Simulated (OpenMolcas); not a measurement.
# C2Cl4F2 (1,1,1,2-Tetrachloro-2,2-difluoroethane): a chain of runs, part 2 of 2

OpenMolcas 26.06. The steps go on from the part before.

## 5. Overview of the runs

```csv
run,level,integral approximation,task,partner,energy (Eh),dipole moment (D) of the reference,wall time
1,HF/ANO-XS-MB (DKH2),none,energy,base,-2117.724216,1.28,2.5 s
2,"CASSCF(6,6)/ANO-XS-VDZ (DKH2, RICD fitting, 3 states averaged)",RICD,excited,base,-2118.117276,1.33,14 s
3,"CASPT2(6,6)/ANO-XS-VDZ (DKH2, RICD fitting, ipea shift 0.25 Eh, pt2 variant MS, 3 states averaged)",RICD,excited,base,-2118.695428,1.33,8.1 s
4,"CASPT2(6,6)/ANO-XS-VDZ (DKH2, RICD fitting, ipea shift 0.25 Eh, pt2 variant SS)",RICD,energy,triplet,-2118.441283,2.67,15 s
```

## 6. Results

This closing draws on all 2 parts.

| quantity | value |
| --- | --- |
| triplet: total energy | -2118.44128 Eh |
| triplet: dipole moment (CASSCF density) | 2.67 D |

What this shows: In run 1 the basis is minimal, so the values are rough. All runs together took 40 s, the longest 15 s.

Hardware for the timed runs behind this: one thread of Arm Neoverse V2. The hosts were shared with other jobs.
